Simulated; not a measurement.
# GdPd3 (Pm-3m): melt, quench and glass, part 4 of 4

What does a liquid and a glass of the formula of GdPd3 (Pm-3m) look like? Random packing, a short run at 2400 K, a quench and a relaxation.

DFT PBE, scalar-relativistic, plane waves, PAW. Earlier steps stand in the parts before.

### 17 The glass on a finer mesh

Input file input.yaml:

```yaml
crystal:
  lattice:
    - [6.8427217705, 0.0, 0.0]
    - [0.0, 6.8427217705, 0.0]
    - [0.0, 0.0, 6.8427217705]
  atoms:
    - { symbol: Gd, position: [0.4551781667, 0.9296502641, 0.6463761749], spin: 7.62 }
    - { symbol: Gd, position: [0.7569083532, 0.0182960822, 0.1493837622], spin: 7.61 }
    - { symbol: Gd, position: [0.1853921165, 0.5685614492, 0.4231292507], spin: 7.63 }
    - { symbol: Gd, position: [0.7902262769, 0.3478810835, 0.6787268575], spin: 7.62 }
    - { symbol: Pd, position: [0.0052812303, 0.710371886, 0.1062492535] }
    - { symbol: Pd, position: [0.5035564821, 0.6855108568, 0.2312115988] }
    - { symbol: Pd, position: [0.6808617205, 0.6862381101, 0.879728193] }
    - { symbol: Pd, position: [0.0062983183, 0.9286930438, 0.7804393414] }
    - { symbol: Pd, position: [0.4318340074, 0.2378997614, 0.371262941] }
    - { symbol: Pd, position: [0.5103144569, 0.3283922596, 0.9725130841] }
    - { symbol: Pd, position: [0.2214694384, 0.2733490009, 0.715985514] }
    - { symbol: Pd, position: [0.786836238, 0.4121209075, 0.2589490036] }
    - { symbol: Pd, position: [0.3056522575, 0.9908776032, 0.0795447904] }
    - { symbol: Pd, position: [0.0850162416, 0.0575690318, 0.4048050613] }
    - { symbol: Pd, position: [0.2817645814, 0.6379479415, 0.8560903165] }
    - { symbol: Pd, position: [0.808094657, 0.749402251, 0.4901263665] }
basis:
  ecutwfc: 420
kpoints:
  mp_grid: { grid: [2, 2, 2] }
hamiltonian:
  xc: pbe
scf:
  occupations: { method: gaussian, width: 0.05 }
  lower_state_search: "off"
  n_extra_bands: 112
output:
  forces: true
  stress: true
  eigenvalues: true
  populations: true
  hubbard: { sites: [{ species: Gd, l: f }] }
  dos: { projected: true, de: 0.05 }
  bader: true
  write_density: true
  write_potential: true
  elf: true
  volumetric_format: npy
magnetization:
  spin_polarized: true
checkpoint:
  read: start.run
  write: ck
  compress: false
  write_wavefunctions: false
  write_every: 100000
```

start.run is the folder with the converged state of an earlier run on this cell.

The run is started by

```bash
$ dft run input.yaml --threads 8 --pin off --max-ram 14336MiB --backend cpu --events-out ev --progress --plain --runs-dir out
```

What it wrote:

```text
[... 1 line left out ...]
Warning: RAYON_NUM_THREADS=8 ignored (pool sized by the plan → 8); use --threads N
Gd: projections on atomic orbitals take those of the free atom [Kr 4d10] 4f7 5s2 5p6 5d1 6s2, of charge +0.00 (hamiltonian.pseudopotentials.projection_atoms); the dataset's partial waves leave at most 2.5e-4 of an orbital's norm unspanned inside its sphere
scf.n_extra_bands = 112 over 144 filled bands (N_el = 288.0): the run solves 256 bands
Engine: dft, aarch64-unknown-linux-gnu
Pseudopotentials: kind: paw
Pseudopotential: Gd, paw, valence charge 18, recommended cutoff 420 eV (normal), Gd.paw
Pseudopotential: Pd, paw, valence charge 18, recommended cutoff 420 eV (normal), Pd.paw
Functional definition: PBE
  parameter kappa = 0.804
  parameter beta = 0.06672455060314922
  exchange = pbe_x(kappa = kappa, mu = beta*pi^2/3)
  correlation = pbe_c(beta = beta)
Crystal: 16 atoms, lattice volume = 320.396 Å³
Basis set: ecut = 420 eV, 6235 PW (Γ), exchange–correlation on 96×96×96 points (8 copies of the dense FFT grid, shifted against one another)
Bands: 256, of which v1, the nominal top of the filled ones, is band 144 counted from 1 (143 counted from 0)
Symmetry: 1 space group operations
Space group: P1 (ITA 1), of the structure as read, at distance tolerance 6.8e-5 Å
Magnetic group: BNS 1.1 (UNI 1), of the structure as read, at distance tolerance 6.8e-5 Å
k-points: 8
Non-local potential: Gd, projectors of the file, l = 0: 3, l = 1: 2, l = 2: 2, l = 3: 3
Non-local potential: Pd, projectors of the file, l = 0: 2, l = 1: 2, l = 2: 2, l = 3: 1
PAW form: soft (Blöchl's): semilocal exchange-correlation on the pseudo side does not see the compensation charge
PAW one-centre angular grid: Gd, 590 points (default); XC on 64 Gauss nodes
PAW one-centre angular grid: Pd, 590 points (default); XC on 64 Gauss nodes
Initial density: read from a saved state, or passed on in memory by an earlier SCF of this step, an earlier step, the calling program or the single point that the run made first
Stability of the state it starts from, as read at its close in the collinear treatment: not read negative (Ritz values of 1 − χ₀K, real part plus size of imaginary part, from 1.1 to 1.1, by its mixing steps under no symmetry); its run was given moments
Starting moments: Σ|m| = 30.48 μB on 4 of 16 sites; this step starts from the density that it was given
Initial wavefunctions: pseudopotential atomic-orbital guess
Functional: x = pbe(κ = 0.804, μ = 0.2195149727645171), c = pbe(β = 0.06672455060314922)
iter 1 solved again at ethr=1.36e-4 eV; its pass at ethr=3.10e-3 eV (dr2=3.91e-1 eV) is discarded
SCF iter   1: F=—  HF=-121010.990299 eV  |F-HF|=—  |Δ(HF+E_count)|=         —  Δρ=6.83e-3 (↑6.67e-3 ↓6.83e-3)  dr2=3.90e-1  dr2_m=3.61e-2  M=28.575 μB ∫|m|=28.842 μB  β_m=0.30  ethr=1.36e-4  ⟨swp⟩=8.9  Hψ=24365  notcnv=0  defer=1
preconditioner: auto → Kerker (q_TF=auto, 2.680 Å⁻¹)  [metal: Δε(μ)=0.047 eV  Ē_g=15.374 eV  σ=0.050 eV  W_gap=0.49  n_scr=92 (ndim 8)  ℏωp=28.1 eV  f_vac=0.022  D(μ)=6.85/eV (n_scr^D=32)]
spin=Collinear: Kerker preconditioning applied to the charge; magnetization (m = ρ↑ − ρ↓) channel mixes plain (no charge-response kernel on spin).
SCF iter   2: F=—  HF=-121010.965451 eV  |F-HF|=—  |Δ(HF+E_count)|=   2.48e-2  Δρ=4.42e-3 (↑4.34e-3 ↓4.42e-3)  dr2=1.05e-1  dr2_m=1.96e-2  M=28.553 μB ∫|m|=28.802 μB  β_m=0.46  ethr=1.36e-4  ⟨swp⟩=1.6  Hψ=4978  notcnv=0  defer=22
SCF iter   3: F=—  HF=-121010.965723 eV  |F-HF|=—  |Δ(HF+E_count)|=   2.72e-4  Δρ=1.94e-3 (↑1.94e-3 ↓1.89e-3)  dr2=3.52e-2  dr2_m=4.00e-3  M=28.491 μB ∫|m|=28.709 μB  β_m=0.55  ethr=3.65e-5  ⟨swp⟩=2.1  Hψ=4248  notcnv=0  defer=22
SCF iter   4: F=—  HF=-121010.966755 eV  |F-HF|=—  |Δ(HF+E_count)|=   1.03e-3  Δρ=7.31e-4 (↑5.54e-4 ↓7.31e-4)  dr2=5.87e-3  dr2_m=2.89e-4  M=28.451 μB ∫|m|=28.645 μB  β_m=0.53  ethr=1.22e-5  ⟨swp⟩=2.2  Hψ=4700  notcnv=0  defer=22
SCF iter   5: F=—  HF=-121010.966362 eV  |F-HF|=—  |Δ(HF+E_count)|=   3.93e-4  Δρ=3.90e-4 (↑3.76e-4 ↓3.90e-4)  dr2=1.84e-3  dr2_m=9.14e-5  M=28.439 μB ∫|m|=28.622 μB  β_m=0.67  ethr=2.04e-6  ⟨swp⟩=2.0  Hψ=4596  notcnv=0  defer=22
SCF iter   6: F=—  HF=-121010.966380 eV  |F-HF|=—  |Δ(HF+E_count)|=   1.76e-5  Δρ=2.67e-4 (↑1.83e-4 ↓2.67e-4)  dr2=8.47e-4  dr2_m=1.79e-5  M=28.439 μB ∫|m|=28.615 μB  β_m=0.58  ethr=6.39e-7  ⟨swp⟩=2.0  Hψ=4934  notcnv=0  defer=649
SCF iter   7: F=—  HF=-121010.966263 eV  |F-HF|=—  |Δ(HF+E_count)|=   1.16e-4  Δρ=7.52e-5 (↑7.43e-5 ↓7.52e-5)  dr2=1.00e-4  dr2_m=2.65e-6  M=28.435 μB ∫|m|=28.606 μB  β_m=0.69  ethr=2.94e-7  ⟨swp⟩=2.0  Hψ=4241  notcnv=0  defer=649
SCF iter   8: F=—  HF=-121010.966273 eV  |F-HF|=—  |Δ(HF+E_count)|=   9.10e-6  Δρ=4.37e-5 (↑4.00e-5 ↓4.37e-5)  dr2=3.47e-5  dr2_m=7.78e-7  M=28.435 μB ∫|m|=28.606 μB  β_m=0.73  ethr=3.48e-8  ⟨swp⟩=1.9  Hψ=4002  notcnv=0  defer=649
SCF iter   9: F=—  HF=-121010.966033 eV  |F-HF|=—  |Δ(HF+E_count)|=   2.40e-4  Δρ=2.42e-5 (↑1.93e-5 ↓2.42e-5)  dr2=8.48e-6  dr2_m=2.26e-7  M=28.435 μB ∫|m|=28.606 μB  β_m=0.86  ethr=1.20e-8  ⟨swp⟩=1.7  Hψ=4200  notcnv=0  defer=1101
SCF iter  10: F=—  HF=-121010.966034 eV  |F-HF|=—  |Δ(HF+E_count)|=   7.86e-7  Δρ=1.78e-5 (↑1.28e-5 ↓1.78e-5)  dr2=4.13e-6  dr2_m=6.49e-8  M=28.435 μB ∫|m|=28.606 μB  β_m=0.79  ethr=2.94e-9  ⟨swp⟩=2.0  Hψ=4316  notcnv=0  defer=1101
SCF iter  11: F=—  HF=-121010.966033 eV  |F-HF|=—  |Δ(HF+E_count)|=   3.97e-7  Δρ=1.03e-5 (↑8.61e-6 ↓1.03e-5)  dr2=1.56e-6  dr2_m=1.46e-8  M=28.435 μB ∫|m|=28.606 μB  β_m=0.67  ethr=1.43e-9  ⟨swp⟩=2.1  Hψ=4303  notcnv=0  defer=1101
SCF iter  12: F=—  HF=-121010.966033 eV  |F-HF|=—  |Δ(HF+E_count)|=   2.37e-7  Δρ=4.20e-6 (↑3.30e-6 ↓4.20e-6)  dr2=2.78e-7  dr2_m=8.02e-9  M=28.436 μB ∫|m|=28.607 μB  β_m=0.83  ethr=5.42e-10  ⟨swp⟩=2.3  Hψ=3930  notcnv=0  defer=1101
SCF iter  13: F=—  HF=-121010.966033 eV  |F-HF|=—  |Δ(HF+E_count)|=   4.16e-8  Δρ=3.96e-6 (↑3.52e-6 ↓3.96e-6)  dr2=2.53e-7  dr2_m=1.84e-9  M=28.436 μB ∫|m|=28.607 μB  β_m=0.72  ethr=3.47e-11  ⟨swp⟩=14.0  Hψ=30576  notcnv=0
iter 14 met the thresholds in force, and the SCF goes on: an eigenvalue changes by 0.87 meV, over its tolerance of 0.50 meV (output.eigenvalues, Limitations)
SCF iter  14: F=-121010.966033 eV  HF=-121010.966033 eV  |F-HF|=4.04e-8  |Δ(HF+E_count)|=   2.81e-8  Δρ=2.13e-6 (↑1.23e-6 ↓2.13e-6)  dr2=4.39e-8  dr2_m=1.96e-9  M=28.436 μB ∫|m|=28.607 μB  β_m=0.65  ethr=3.47e-11  ⟨swp⟩=6.4  Hψ=17638  notcnv=0
SCF iter  15: F=-121010.966033 eV  HF=-121010.966033 eV  |F-HF|=4.58e-9  |Δ(HF+E_count)|=   4.83e-9  Δρ=6.20e-7 (↑6.20e-7 ↓5.09e-7)  dr2=7.91e-9  dr2_m=1.19e-10  M=28.436 μB ∫|m|=28.607 μB  ethr=1.53e-11  ⟨swp⟩=5.1  Hψ=16296  notcnv=0
SCF 1 converged in 15 iterations: F = -121010.966033 eV  dr2 = 7.91e-9
SCF converged after 15 iterations
an eigenvalue changed by more than its tolerance at an iteration that met the thresholds in force, so the SCF went on 1 time: the last check found none over its tolerance
Magnetization: 28.4356 μB (158.2178 up, 129.7822 down)
Absolute magnetization: 28.6178 μB (∫|ρ↑−ρ↓|, with the PAW one-centre terms)
Spin contamination: 0.0921 ħ² per cell (⟨S²⟩ above its minimum at these occupations)
Per-site moments (μB) at R_I (Å): [(6.90733895262491, 1.1260196623985796), (6.903042195799095, 1.123272574723295), (6.893984534248726, 1.0995125059148945), (6.917929609597932, 1.1466964791631362), (0.010796841591814346, 1.072105407005816), (-0.001367886218778715, 1.0995125059148945), (0.012636128235085718, 1.1111897489757436), (-0.005573286782995424, 1.1070197567561835), (0.013225575309528542, 1.1074138915058016), (0.0003187132846317538, 1.1014291971871415), (0.0017573327678925335, 1.1014291971871415), (0.0020881876679280844, 1.1139846278055552), (0.0033922587528039125, 1.1127642049941642), (0.002904889770548148, 1.1074138915058016), (-0.008803956948334288, 1.072105407005816), (0.006624670448821435, 1.113815309709999)]
Free energy (F): -121010.966033 eV
Harris-Foulkes:  -121010.966033 eV  (|F-HF|=4.58e-9)
Internal energy: -121010.958094 eV  (E = F + TS)
E sigma→0 (E₀):  -121010.962064 eV
Entropy (-TS):   -0.007939 eV (-0.496 meV/atom)
Fermi energy:    15.884182 eV
--- Per-component energies (eV) ---
  E_band       = -2385.314543
  E_kinetic    = 7793.114379
  E_local      = -34974.381642  (includes V_loc(G=0)·N_el)
  E_nonlocal   = 3768.007420
  E_hartree    = 14484.793034
  E_xc         = -2959.310630
  E_vxc        = -3553.455576  (∫ρ·V_xc dr)
  E_paw        = -70811.096042  (= ΣΔE_a)
  E_vpaw       = -4388.184377  (= ΣTr[D̂ρ^β])
  E_aug_tail   = 0.002513  (compensation charges beyond the density's cutoff)
  E_ewald      = -38312.087127
  E_smearing   = -0.007939  (= −TS)
  E_closure    = 0.000000  (closes the sum)
  Σ components = -121010.966033   (vs F -121010.966033, Δ=0.00e0)
--- Forces (eV/Å), atoms counted from 1 ---
  atom   1  Gd     0.02867323     0.37979491     0.07340281
  atom   2  Gd    -0.15649609     0.37064762    -0.22310783
  atom   3  Gd    -0.14915018    -0.24227913     0.26205896
  atom   4  Gd     0.01982493    -0.28379739    -0.11549039
  atom   5  Pd    -0.12533857    -0.07586165     0.29973655
  atom   6  Pd    -0.20935720    -0.14330921     0.19433564
  atom   7  Pd     0.41852995    -0.20703975    -0.27001735
  atom   8  Pd    -0.17313992     0.37029687    -0.16287987
  atom   9  Pd     0.76368600     0.26367835    -0.28013831
  atom  10  Pd    -0.04183863    -0.08076308     0.25861608
  atom  11  Pd    -0.26119860    -0.24239446     0.34989066
  atom  12  Pd     0.12974005     0.12751752     0.07791039
  atom  13  Pd    -0.07271516     0.01051463    -0.47507559
  atom  14  Pd    -0.43687003    -0.18204264     0.13616559
  atom  15  Pd     0.18052700    -0.07984439    -0.18154012
  atom  16  Pd     0.08511689     0.01487565     0.05613121
  max |Σ_I F_I| component: 6.34e-6 eV/Å
--- Stress (GPa, compression-positive) ---
        0.638321       0.458681      -0.329302
        0.458681       0.848523      -1.017423
       -0.329302      -1.017423      -0.599446
  P = ⅓ Tr σ = 0.2958 GPa (2.958 kbar)
--- Band table (eV; the first three rows and the last of 16) ---
[... 4 lines left out ...]
--- Löwdin populations: 16 sites ---
  site symbol       q [e]    m [muB]
     0     Gd     18.8454     7.0889
     1     Gd     18.8997     7.0697
     2     Gd     18.8459     7.1102
     3     Gd     18.5532     7.0997
     4     Pd     17.3293     0.0141
     5     Pd     17.3487    -0.0002
     6     Pd     17.3420     0.0131
     7     Pd     17.4003    -0.0055
     8     Pd     17.3634     0.0130
     9     Pd     17.3590     0.0019
    10     Pd     17.3464     0.0061
    11     Pd     17.3605     0.0035
    12     Pd     17.4089     0.0010
    13     Pd     17.3863     0.0031
    14     Pd     17.3514    -0.0065
    15     Pd     17.3383     0.0067
  spilling = 0.015700 (of n_electrons = 288.000000)
--- Bader charges: 16 sites ---
  site symbol  charge [e]  shift [e]    m [muB]
     0     Gd      1.4453     0.0000     7.0234
     1     Gd      1.4852     0.0000     7.0031
     2     Gd      1.4375     0.0002     7.0220
     3     Gd      1.5089     0.0000     7.0268
     4     Pd     -0.3993     0.0001     0.0326
     5     Pd     -0.4591     0.0000     0.0385
     6     Pd     -0.5018     0.0000     0.0364
     7     Pd     -0.4835     0.0000     0.0145
     8     Pd     -0.5801     0.0000     0.0417
     9     Pd     -0.5229     0.0000     0.0376
    10     Pd     -0.5512     0.0000     0.0284
    11     Pd     -0.5529     0.0000     0.0369
    12     Pd     -0.3098     0.0001     0.0156
    13     Pd     -0.4964     0.0000     0.0310
    14     Pd     -0.4068     0.0001     0.0106
    15     Pd     -0.6129     0.0000     0.0365
  estimated error of the sums over rays = 7.2e-4 e
--- Occupation matrices: 4 shells (Löwdin-built; ε = 2.00e-2, provisional) ---
  Gd0 f_4F: site group C1 (1)
  Gd0 f_4F up     Tr n = 6.9962  λ = 0.999 0.999 0.999 0.999 1.000 1.000 1.000  [7× z3 0.14 A(1.00)]
  Gd0 f_4F dn     Tr n = 0.1517  λ = 0.011 0.013 0.018 0.021 0.021 0.032 0.036  [7× z3 0.14 A(1.00)]
  Gd1 f_4F: site group C1 (1)
  Gd1 f_4F up     Tr n = 6.9965  λ = 0.999 0.999 0.999 1.000 1.000 1.000 1.000  [7× z3 0.14 A(1.00)]
  Gd1 f_4F dn     Tr n = 0.1475  λ = 0.014 0.015 0.019 0.019 0.022 0.026 0.032  [7× z3 0.14 A(1.00)]
  Gd2 f_4F: site group C1 (1)
  Gd2 f_4F up     Tr n = 6.9958  λ = 0.999 0.999 0.999 0.999 1.000 1.000 1.000  [7× z3 0.14 A(1.00)]
  Gd2 f_4F dn     Tr n = 0.1585  λ = 0.011 0.014 0.018 0.022 0.025 0.029 0.039  [7× z3 0.14 A(1.00)]
  Gd3 f_4F: site group C1 (1)
  Gd3 f_4F up     Tr n = 6.9974  λ = 0.999 1.000 1.000 1.000 1.000 1.000 1.000  [7× z3 0.14 A(1.00)]
  Gd3 f_4F dn     Tr n = 0.1480  λ = 0.012 0.012 0.018 0.022 0.023 0.030 0.031  [7× z3 0.14 A(1.00)]
  Tr n, λ and their labels are of the run-group-symmetrised matrices; stabiliser: 1 of 2 elements of G0×{1,Θ} (closed), max defect 8.3e-16 at τ = 4.2e-3
```

Wall time 50 s (8 threads of Arm Neoverse V1, shared host); peak memory 2.8 GiB.

Result: volume 20.025 Å³/atom, pressure 0.30 GPa, a metal on this mesh, spin moments in the atoms' spheres Gd 6.91, 6.90, 6.89, 6.92 μB.

Counts of states by energy window, in eV from the Fermi level:

| from | to | up | down | Pd 4d | Gd 4f | Gd 5d | Gd 6s |
| --- | --- | --- | --- | --- | --- | --- | --- |
| -7 | -6 | 0.00 | 0.00 | 0.00 | 0.00 | 0.00 | 0.00 |
| -6 | -5 | 0.99 | 0.62 | 0.42 | 0.07 | 0.11 | 0.75 |
| -5 | -4 | 35.63 | 8.64 | 13.93 | 26.36 | 1.53 | 1.47 |
| -4 | -3 | 18.72 | 18.05 | 31.27 | 1.34 | 2.29 | 1.05 |
| -3 | -2 | 17.34 | 17.48 | 30.69 | 0.38 | 2.10 | 0.60 |
| -2 | -1 | 15.48 | 15.36 | 27.58 | 0.27 | 1.58 | 0.41 |
| -1 | 0 | 6.13 | 5.55 | 8.13 | 0.19 | 1.62 | 0.45 |
| 0 | 1 | 4.59 | 27.41 | 2.71 | 22.96 | 3.43 | 0.65 |
| 1 | 2 | 5.05 | 8.28 | 1.63 | 4.06 | 5.15 | 0.32 |
| 2 | 3 | 4.63 | 4.62 | 1.14 | 0.13 | 5.72 | 0.27 |
| 3 | 4 | 5.44 | 4.48 | 0.92 | 0.05 | 6.09 | 0.38 |
| 4 | 5 | 4.18 | 5.00 | 0.55 | 0.02 | 4.68 | 0.30 |
| 5 | 6 | 3.57 | 4.04 | 0.24 | 0.01 | 2.30 | 0.26 |

The projection uses the shells of the potentials' files: it has no valence p orbitals on Pd, so such weight is missing from the shares.

Density in a lattice plane of the grid's cell (edges 6.84 and 6.84 Å, at 0.787 of the third edge), which holds Gd and Pd.

Ten even steps from ' ' (0.06 e/Å³) to '@' (13.43 e/Å³):
```
                                                
                              ..::....          
                              ........          
                ....                            
            ..--====::                          
            ::**%%%%==..                        
            ::++%%%%==..                        
            ..::==--::            ......        
                                ::++**++::      
                                ==%%@@%%==..    
                                --##%%**--      
                                ..::--::..      
                ..----::..                      
              ..--##%%##--                      
::....        ..++@@@@%%==                    ..
**++--..        ::**##++::                  ..--
%%%%++..          ..::..                    ::++
**++--..                                    ..--
::::..                                        ..
                                                
```
Columns run along the first of these edges and rows up along the second, over one cell in 24 and 20 even steps from the bottom left corner. Atoms in the plane (fractional): Gd at (0.35, 0.68), Pd at (0.41, 0.26), Pd at (0.75, 0.49).

ELF in the same plane.

Ten even steps from ' ' (0.06) to '@' (0.84):
```
          ..................::--------::::....  
............          ....::--==++====::::::::..
::::::..      ..::::..  ..::--==++++--::..::::::
::::::..  ..==##%%%%**::..::--------::....::::::
::::::    ==%%@@@@@@@@##::..::::::......::::::::
::::..  ..**@@@@==++@@@@==  ..::::::::::::::::::
::::..  ..**@@@@++**@@@@==  ..::::..::....::::::
::::..    ==%%@@@@@@@@##::  ::::--==++==--::::::
::::..      --**####++::  ..::--++++++++++--..::
::::....      ............::::==++==--==**==::::
::..............::::::::::::::--++++==++++--::::
..    ....::::::--------::....::==++**++==--::..
        ..::::--==++++++==::......::----::::..  
====::..  ::::==++++==++++--........::::......::
@@@@%%==....--++++==::==**--......::::..  ..++%%
@@@@@@%%--..::==++++++**++--............  ==%%@@
++**@@@@==..::::--++++==--................++@@@@
%%@@@@%%--  ..::::::::..............::..  --%%@@
@@@@%%++..  ..::::..................::......++%%
====--..    ..::::..............::::::::..  ..::
```
Columns run along the first of these edges and rows up along the second, over one cell in 24 and 20 even steps from the bottom left corner. Atoms in the plane (fractional): Gd at (0.35, 0.68), Pd at (0.41, 0.26), Pd at (0.75, 0.49).

Both are smooth fields of the valence electrons: close to the nuclei they are not physical.

Spin density (up less down) in a lattice plane of the grid's cell (edges 6.84 and 6.84 Å, at 0.787 of the third edge), which holds Gd and Pd.

Ten even steps from ' ' (0.00 e/Å³) to '@' (11.62 e/Å³):
```
                                                
                                                
                                                
                                                
              ..----..                          
            ..++@@@@--                          
              ==@@%%--                          
              ..::::                            
                                                
                                                
                                                
                                                
                                                
                                                
                                                
++==..                                        ::
@@%%--                                        ==
++==..                                        ::
                                                
                                                
```
Columns run along the first of these edges and rows up along the second, over one cell in 24 and 20 even steps from the bottom left corner. Atoms in the plane (fractional): Gd at (0.35, 0.68), Pd at (0.41, 0.26), Pd at (0.75, 0.49).

### 18 Outcome

The summary covers parts 1 to 4.

```
                                quantity                                     value
                          liquid: length                         240 steps of 3 fs
liquid: temperature, first and last step                           2250 and 2586 K
        liquid: temperature, second half          mean 2472 K, from 1492 to 3954 K
   liquid: potential energy, second half  +219 meV/atom from this run's first step
                          quench: length                         240 steps of 3 fs
quench: temperature, first and last step                            2250 and 293 K
        quench: temperature, second half            mean 935 K, from 210 to 1859 K
   quench: potential energy, second half  -267 meV/atom from this run's first step
                      glass over crystal                             +352 meV/atom
            volume of glass over crystal                                     1.123
      gap on the mesh, glass and crystal                none (metal), none (metal)
```

What this shows: Liquid: Against a set 2400 K the second half averages 2472 K with a spread of 509 K (in equilibrium 16 atoms would scatter by about 490 K, over a far longer run). Over the second half Gd atoms stand 0.7 Å (root mean square) from where they began, and the farthest move is 1.3 Å. No element travels much more than 1 Å, so the liquid hasn't yet diffused. Quench: The set-point goes from 2400 to 300 K in 720 fs, and the last tenth of the run averages 436 K. Such a rate, of order 10^15 K/s, is far beyond any furnace or quench, and the atoms lag the set-point. Over the second half Pd atoms stand 0.6 Å (root mean square) from where they began, and the farthest move is 1.3 Å. The glass lies 352 meV/atom above the crystal at +12.3 % in volume. It was relaxed at the zone centre and read on a 2×2×2 mesh, where it is no exact minimum (largest force component 0.76 eV/Å), and it is one small sample. The runs last under a picosecond at the zone centre alone, so the structures keep a memory of the random packing. No Hubbard term acts on the 4f shell of Gd, so its valence, moment and levels hold for this functional alone. The electronic state reached may lie above the lowest one, which would shift these energies. Spin–orbit coupling is left out.
